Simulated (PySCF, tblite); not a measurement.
# C4H9ClOSi2: geometry, infrared bands and NMR shifts

What infrared bands and NMR shifts should C4H9ClOSi2 (`C=C1[SiH2]O[Si@@]1(Cl)CC`) show?

Computed with tblite 0.8.0 and PySCF 2.14.0, with density-fitted response routines of our own, on a single molecule in the gas phase. Atoms are numbered from 0 throughout.

## (1) The molecule as given

17 atoms, charge 0, multiplicity 1; geometry from: force field or distance geometry start.

Bonds of the start (Å): C0–C1 1.33, C1–Si2 1.83, Si2–O3 1.72, O3–Si4 1.75, Si4–Cl5 2.08, Si4–C6 1.86, C6–C7 1.52, Si4–C1 1.83, C0–H8 1.09, C0–H9 1.11, Si2–H10 1.49, Si2–H11 1.48, C6–H12 1.11, C6–H13 1.11, C7–H14 1.12, C7–H15 1.09, C7–H16 1.11.

## (2) Geometry optimisation with GFN2-xTB

Job settings and geometry (Å):

```
{"job": {"kind": "relax", "xc": "GFN2-xTB", "basis": "xTB"}, "charge": 0, "multiplicity": 1}
C     -2.239800    -1.247700     1.192600
C     -1.587100    -0.419400     0.381200
Si    -1.812500     1.188500    -0.455700
O     -0.658800     0.756700    -1.656100
Si     0.037500    -0.291000    -0.444700
Cl     0.775000    -2.094300    -1.165900
C      1.345100     0.679000     0.463000
C      2.557100    -0.222100     0.604800
H     -1.754500    -2.172900     1.515400
H     -3.270700    -1.004200     1.533200
H     -3.185300     1.429800    -0.970300
H     -1.340900     2.293200     0.417200
H      1.663000     1.584100    -0.102100
H      1.022900     0.976500     1.485400
H      2.736300    -0.682900    -0.401000
H      3.436700     0.302800     0.973000
H      2.269000    -1.064100     1.269500
```

The run is started by

```
$ OMP_NUM_THREADS=1 python probes_run.py task.json out
```

One launch serves the whole session: the jobs run in the order shown.

Standard output:

```text
step      E/eV     max force
  0    -687.21063    3.138
  1    -687.53695    1.877
  2    -687.64361    1.782
  3    -687.70430    0.671
  4    -687.76939    0.744
  5    -687.81887    1.091
  6    -687.87136    0.872
  7    -687.90888    0.499
  8    -687.94422    0.466
  9    -687.97890    0.414
 10    -688.00837    0.410
 11    -688.03156    0.354
 12    -688.05343    0.369
 13    -688.07279    0.361
 14    -688.08738    0.232
 15    -688.09670    0.203
 16    -688.10339    0.194
 17    -688.11082    0.269
 18    -688.11816    0.229
 19    -688.12343    0.158
 20    -688.12748    0.156
 21    -688.13201    0.206
 22    -688.13792    0.260
 23    -688.14456    0.220
 24    -688.15032    0.166
 25    -688.15510    0.173
 26    -688.15987    0.190
 27    -688.16464    0.178
 28    -688.16840    0.171
 29    -688.17121    0.179
 30    -688.17411    0.163
 31    -688.17782    0.170
 32    -688.18248    0.167
 33    -688.18743    0.139
 34    -688.19165    0.135
 35    -688.19501    0.144
 36    -688.19816    0.136
 37    -688.20105    0.127
 38    -688.20362    0.126
 39    -688.20649    0.140
 40    -688.21054    0.198
 41    -688.21607    0.247
 42    -688.22211    0.219
 43    -688.22669    0.222
 44    -688.22834    0.245
 45    -688.23332    0.178
 46    -688.23755    0.153
 47    -688.24231    0.135
 48    -688.24636    0.158
 49    -688.24986    0.172
 50    -688.25297    0.143
 51    -688.25590    0.130
 52    -688.25827    0.102
 53    -688.26001    0.102
 54    -688.26104    0.072
 55    -688.26171    0.077
 56    -688.26228    0.063
 57    -688.26312    0.047
 58    -688.26365    0.049
 59    -688.26426    0.057
 60    -688.26472    0.072
 61    -688.26526    0.075
 62    -688.26587    0.074
 63    -688.26649    0.072
 64    -688.26695    0.061
 65    -688.26727    0.042
 66    -688.26755    0.038
 67    -688.26785    0.037
 68    -688.26819    0.050
 69    -688.26858    0.051
 70    -688.26898    0.044
 71    -688.26932    0.035
 72    -688.26957    0.038
 73    -688.26976    0.033
 74    -688.26995    0.025
 75    -688.27013    0.026
 76    -688.27031    0.034
 77    -688.27047    0.039
 78    -688.27069    0.040
 79    -688.27100    0.037
 80    -688.27139    0.042
 81    -688.27176    0.044
 82    -688.27206    0.042
 83    -688.27236    0.038
 84    -688.27270    0.044
 85    -688.27304    0.048
 86    -688.27330    0.028
 87    -688.27348    0.032
 88    -688.27367    0.035
 89    -688.27392    0.041
 90    -688.27419    0.040
 91    -688.27439    0.032
 92    -688.27453    0.032
 93    -688.27466    0.030
 94    -688.27484    0.034
 95    -688.27504    0.041
 96    -688.27520    0.027
 97    -688.27532    0.025
 98    -688.27543    0.027
 99    -688.27557    0.033
100    -688.27575    0.037
101    -688.27593    0.040
102    -688.27612    0.038
103    -688.27631    0.031
104    -688.27648    0.031
105    -688.27663    0.027
106    -688.27674    0.024
107    -688.27684    0.024
108    -688.27694    0.035
109    -688.27710    0.026
110    -688.27735    0.044
111    -688.27778    0.047
112    -688.27838    0.059
113    -688.27892    0.050
114    -688.27927    0.043
115    -688.27944    0.031
116    -688.27959    0.024
117    -688.27973    0.024
118    -688.27983    0.031
119    -688.27998    0.029
120    -688.28009    0.021
121    -688.28018    0.021
122    -688.28024    0.020
123    -688.28032    0.022
124    -688.28042    0.023
125    -688.28054    0.021
126    -688.28064    0.024
127    -688.28073    0.023
128    -688.28082    0.022
129    -688.28094    0.022
130    -688.28108    0.023
131    -688.28121    0.023
132    -688.28133    0.027
133    -688.28147    0.030
134    -688.28165    0.029
135    -688.28186    0.027
136    -688.28204    0.025
137    -688.28215    0.020
138    -688.28221    0.020
139    -688.28227    0.021
140    -688.28239    0.025
141    -688.28248    0.028
142    -688.28262    0.028
143    -688.28277    0.027
144    -688.28296    0.027
145    -688.28315    0.025
146    -688.28327    0.022
147    -688.28334    0.019
148    -688.28339    0.020
149    -688.28345    0.016
150    -688.28350    0.017
151    -688.28353    0.014
152    -688.28356    0.011
153    -688.28357    0.008
```

The steps of the relaxation: (not every step is listed)

| step | energy from step 0 (eV) | largest force (eV/Å) |
| --- | --- | --- |
| 0 | 0.0000 | 3.1382 |
| 1 | -0.3263 | 1.8767 |
| 2 | -0.4330 | 1.7817 |
| 3 | -0.4937 | 0.6712 |
| 4 | -0.5588 | 0.7437 |
| 5 | -0.6082 | 1.0911 |
| 6 | -0.6607 | 0.8719 |
| 7 | -0.6982 | 0.4986 |
| 8 | -0.7336 | 0.4665 |
| 22 | -0.9273 | 0.2602 |
| 36 | -0.9875 | 0.1362 |
| 50 | -1.0423 | 0.1431 |
| 64 | -1.0563 | 0.0610 |
| 78 | -1.0601 | 0.0396 |
| 92 | -1.0639 | 0.0320 |
| 106 | -1.0661 | 0.0237 |
| 120 | -1.0695 | 0.0214 |
| 134 | -1.0710 | 0.0294 |
| 148 | -1.0728 | 0.0201 |
| 149 | -1.0728 | 0.0158 |
| 150 | -1.0729 | 0.0172 |
| 151 | -1.0729 | 0.0136 |
| 152 | -1.0729 | 0.0106 |
| 153 | -1.0729 | 0.0078 |

Distances of close pairs at the start and the end, largest changes first:

| bond | before (Å) | after (Å) | change (Å) |
| --- | --- | --- | --- |
| Si2–Si4 | 2.369 | 2.595 | +0.226 |
| O3–Si4 | 1.746 | 1.666 | -0.081 |
| C1–Si2 | 1.827 | 1.904 | +0.078 |
| C1–Si4 | 1.827 | 1.904 | +0.077 |
| Si4–Cl5 | 2.077 | 2.009 | -0.068 |
| Si2–O3 | 1.720 | 1.665 | -0.055 |
| C7–H14 | 1.121 | 1.087 | -0.034 |
| Si2–H10 | 1.486 | 1.453 | -0.033 |

The final coordinates are the input of the step that follows.

## (3) Harmonic vibrations with GFN2-xTB

Job settings and geometry (Å):

```
{"job": {"kind": "ir", "xc": "GFN2-xTB", "basis": "xTB"}, "charge": 0, "multiplicity": 1}
C     -1.898913    -1.212692     1.315822
C     -1.507867    -0.312683     0.430700
Si    -2.265421     1.180706    -0.476375
O     -0.780869     1.332773    -1.215609
Si     0.074467     0.062833    -0.560040
Cl     0.505333    -1.247322    -2.021188
C      1.647048     0.638550     0.320244
C      2.465044    -0.527500     0.863148
H     -1.249003    -2.002053     1.665739
H     -2.895174    -1.205726     1.733878
H     -3.261796     0.868721    -1.486858
H     -2.497521     2.378151     0.313575
H      2.260010     1.212056    -0.377021
H      1.389244     1.312415     1.137538
H      2.738799    -1.206471     0.059512
H      3.377150    -0.172047     1.338405
H      1.892471    -1.087680     1.598082
```

Standard output:

```text
mode    cm-1     km/mol
  1      40.5      0.15
  2      62.5      0.23
  3      83.4      0.43
  4     114.0      2.33
  5     134.5      3.62
  6     188.5      5.52
  7     234.9      0.54
  8     268.1      3.23
  9     282.4      3.20
 10     293.1     14.75
 11     390.2      1.22
 12     471.0     31.71
 13     501.8     49.74
 14     557.8     17.09
 15     568.8    108.64
 16     622.8    149.54
 17     648.2     19.24
 18     688.2     22.83
 19     733.3    160.32
 20     748.4     82.26
 21     752.9    267.50
 22     786.3    469.75
 23     827.0    167.85
 24     926.6     27.36
 25     978.9     29.17
 26    1022.7      3.98
 27    1079.1      1.90
 28    1082.4     11.49
 29    1230.8      5.65
 30    1286.6      7.29
 31    1418.2      0.36
 32    1420.9      3.26
 33    1470.2      4.34
 34    1509.6      3.66
 35    1510.5      3.94
 36    1700.6     22.90
 37    2331.4    455.98
 38    2342.3    200.58
 39    2973.2     27.94
 40    2990.2     17.73
 41    3024.1     46.17
 42    3037.7     37.03
 43    3044.7     24.04
 44    3051.5     38.05
 45    3065.6     42.12
```

The strongest bands and the atoms that carry them (share of the mass-weighted mode):

| cm⁻¹ | km/mol | atoms |
| --- | --- | --- |
| 569 | 108.6 | H11 44 %, H10 23 %, O3 10 % |
| 623 | 149.5 | Si2 23 %, C0 14 %, C1 12 %, Si4 12 % |
| 733 | 160.3 | H13 24 %, C6 19 %, H12 14 %, Si4 13 % |
| 753 | 267.5 | H10 33 %, H11 33 %, O3 11 % |
| 786 | 469.8 | O3 40 %, Si2 27 % |
| 827 | 167.8 | O3 37 %, Si4 34 % |
| 2331 | 456.0 | H11 61 %, H10 34 % |
| 2342 | 200.6 | H10 62 %, H11 36 % |

## (4) Nuclear shieldings: PBE0/pcSseg-1

Same as in step 3 but for these lines:

```diff
@@ -1,2 +1,2 @@
-{"job": {"kind": "ir", "xc": "GFN2-xTB", "basis": "xTB"}, "charge": 0, "multiplicity": 1}
+{"job": {"kind": "nmr", "xc": "PBE0", "basis": "pcSseg-1"}, "charge": 0, "multiplicity": 1}
 C     -1.898913    -1.212692     1.315822
```

Method: GIAO PBE0/pcSseg-1 NMR shielding, non-relativistic, gas phase.

Standard output:

```text
coarse grid: 15888 points
cycle   1  E = -1271.4170538835  dE =  1.013e+00  |g| = 8.673e-01  |ddm| = 3.884e+00
cycle   2  E = -1271.1796695518  dE =  2.374e-01  |g| = 1.403e+00  |ddm| = 2.368e+00
cycle   3  E = -1271.5594015183  dE = -3.797e-01  |g| = 1.921e-01  |ddm| = 1.822e+00
cycle   4  E = -1271.5674326208  dE = -8.031e-03  |g| = 4.572e-02  |ddm| = 2.427e-01
cycle   5  E = -1271.5679356584  dE = -5.030e-04  |g| = 9.633e-03  |ddm| = 4.590e-02
cycle   6  E = -1271.5679558421  dE = -2.018e-05  |g| = 3.913e-03  |ddm| = 1.314e-02
cycle   7  E = -1271.5679589034  dE = -3.061e-06  |g| = 1.714e-03  |ddm| = 3.946e-03
final grid: 139992 points
cycle   8  E = -1271.6228808460  dE = -2.132e-05  |g| = 1.113e-02  |ddm| = 2.246e-02
cycle   9  E = -1271.6228449560  dE =  3.589e-05  |g| = 1.724e-02  |ddm| = 2.516e-02
cycle  10  E = -1271.6229069337  dE = -6.198e-05  |g| = 1.838e-03  |ddm| = 1.656e-02
cycle  11  E = -1271.6229075926  dE = -6.590e-07  |g| = 3.109e-04  |ddm| = 1.635e-03
cycle  12  E = -1271.6229076134  dE = -2.078e-08  |g| = 8.305e-05  |ddm| = 3.501e-04
cycle  13  E = -1271.6229076147  dE = -1.344e-09  |g| = 4.366e-05  |ddm| = 1.197e-04
cycle  14  E = -1271.6229076152  dE = -4.422e-10  |g| = 8.863e-06  |ddm| = 3.852e-05
converged SCF energy = -1271.6229076152

GIAO shielding tensors (ppm)
atom      isotropic    diamagn.    paramagn.     s11        s22        s33       span
  0 C       37.718     253.136    -215.417    -77.590     26.969    163.775    241.365
  1 C       14.172     267.013    -252.841    -57.996     -7.058    107.570    165.566
  2 Si     363.990     881.745    -517.755    323.112    339.061    429.797    106.685
  3 O      233.525     398.887    -165.361    158.022    266.557    275.998    117.976
  4 Si     333.406     880.775    -547.369    295.634    333.933    370.650     75.016
  5 Cl     880.891    1150.118    -269.227    771.803    886.455    984.415    212.612
  6 C      169.186     255.307     -86.121    161.951    165.650    179.958     18.008
  7 C      178.976     247.343     -68.368    172.462    176.879    187.586     15.124
  8 H       25.024      32.036      -7.012     21.368     24.275     29.429      8.062
  9 H       25.159      28.704      -3.544     22.291     24.477     28.710      6.419
 10 H       26.164      29.079      -2.915     22.905     24.020     31.566      8.661
 11 H       26.252      29.686      -3.435     23.090     24.205     31.461      8.371
 12 H       30.507      31.165      -0.658     26.308     28.995     36.217      9.909
 13 H       30.630      33.230      -2.600     26.110     29.477     36.302     10.192
 14 H       30.538      29.968       0.570     25.113     30.901     35.599     10.487
 15 H       30.429      27.775       2.655     25.239     27.569     38.480     13.241
 16 H       30.919      31.165      -0.246     26.292     29.583     36.883     10.591
```

Run time: 65 s. Hardware: 1 thread of Arm Neoverse N1, shared host; peak memory 0.92 GiB.

The references, computed at this level on geometries of the same kind, shield at (ppm): 1H TMS 31.72, 13C TMS 186.9, 29Si TMS 349.2, 17O H2O 336.1, 35Cl HCl 950. Their shielding less the atom's gives the shift. The references are single molecules in the gas phase, so shifts against H2O, NH3, PH3, H3PO4 or CFCl3 are not on the usual liquid scales and can be off by tens of ppm. Atoms listed in one row are averaged.

| atoms | environment | σ (ppm) | δ (ppm) | δ scaled to CDCl3 |
| --- | --- | --- | --- | --- |
| C1 | fully substituted alkene carbon | 14.2 | 172.8 | 166.7 |
| C0 | terminal =CH2 carbon | 37.7 | 149.2 | 143.7 |
| C6 | sp3 CH2 bonded to Si | 169.2 | 17.7 | 15.4 |
| C7 | methyl carbon | 179.0 | 7.9 | 5.8 |
| H8 | hydrogen on a terminal =CH2 carbon | 25.02 | 6.69 | 6.42 |
| H9 | hydrogen on a terminal =CH2 carbon | 25.16 | 6.56 | 6.29 |
| H10 |  | 26.16 | 5.55 | – |
| H11 |  | 26.25 | 5.47 | – |
| H12 | hydrogen on an sp3 CH2 bonded to Si | 30.51 | 1.21 | 1.25 |
| H14, H15, H16 | hydrogen on a methyl carbon | 30.63 | 1.09 | 1.13 |
| H13 | hydrogen on an sp3 CH2 bonded to Si | 30.63 | 1.09 | 1.13 |
| Si4 |  | 333.4 | 15.8 | – |
| Si2 |  | 364.0 | -14.8 | – |
| O3 | oxygen bonded to 2 Si, in a 4-membered ring | 233.5 | 102.6 | – |
| Cl5 | chlorine bonded to Si | 881 | 69 | – |

The scaled column applies a straight-line fit of computed shieldings to shifts measured in CDCl3, with any fitted terms for Cl, Br or S neighbours (root-mean-square error 0.16 ppm for H, 1.9 ppm for C).

The run also stored atomic charges by several schemes (e):

| atoms | Mulliken | IAO | Hirshfeld | ESP fit |
| --- | --- | --- | --- | --- |
| C0 | -0.03 | -0.25 | -0.08 | -0.36 |
| C1 | -0.81 | -0.55 | -0.19 | -0.31 |
| Si2 | 0.84 | 0.99 | 0.40 | 0.73 |
| O3 | -0.70 | -0.91 | -0.34 | -0.57 |
| Si4 | 1.17 | 1.22 | 0.42 | 0.53 |
| Cl5 | -0.30 | -0.30 | -0.11 | -0.17 |
| C6 | -0.57 | -0.56 | -0.15 | -0.05 |
| C7 | -0.31 | -0.41 | -0.12 | -0.26 |

Mayer bond orders: C0–C1 1.94, C1–Si2 0.91, Si2–O3 0.94, O3–Si4 0.96, Si4–Cl5 1.03, Si4–C6 0.92, C6–C7 1.05, Si4–C1 0.83.

Ring of atoms C1, Si2, O3, Si4: NICS(0) -1.8, NICS(1) -1.8, NICS(1)zz 0.4 ppm (means of both faces).

## (5) Outcome

```
                                                              quantity                                         value
                             strongest single infrared mode (GFN2-xTB)                          786 cm⁻¹, 470 km/mol
                                          zero-point energy (GFN2-xTB)                                 75.0 kcal/mol
                                13C shifts against TMS (PBE0/pcSseg-1)                   172.8, 149.2, 17.7, 7.9 ppm
1H shifts against TMS (PBE0/pcSseg-1, means over atoms taken as alike)  6.69, 6.56, 5.55, 5.47, 1.21, 1.09, 1.09 ppm
                               29Si shifts against TMS (PBE0/pcSseg-1)                               15.8, -14.8 ppm
                                17O shifts against H2O (PBE0/pcSseg-1)                                     102.6 ppm
                               35Cl shifts against HCl (PBE0/pcSseg-1)                                        69 ppm
```

**Reading.** Relaxing lowered the energy by 1.073 eV in 153 steps; the close pair that moved most is Si2–Si4, from 2.369 to 2.595 Å. All 45 modes are real, so the xTB geometry is a minimum. GFN2-xTB is a fitted tight-binding method: band positions and strengths are rough. Its intensities can rank the bands wrongly. At PBE0/pcSseg-1: Shielding is most anisotropic at C0 (span 241 ppm, paramagnetic term -215 ppm).
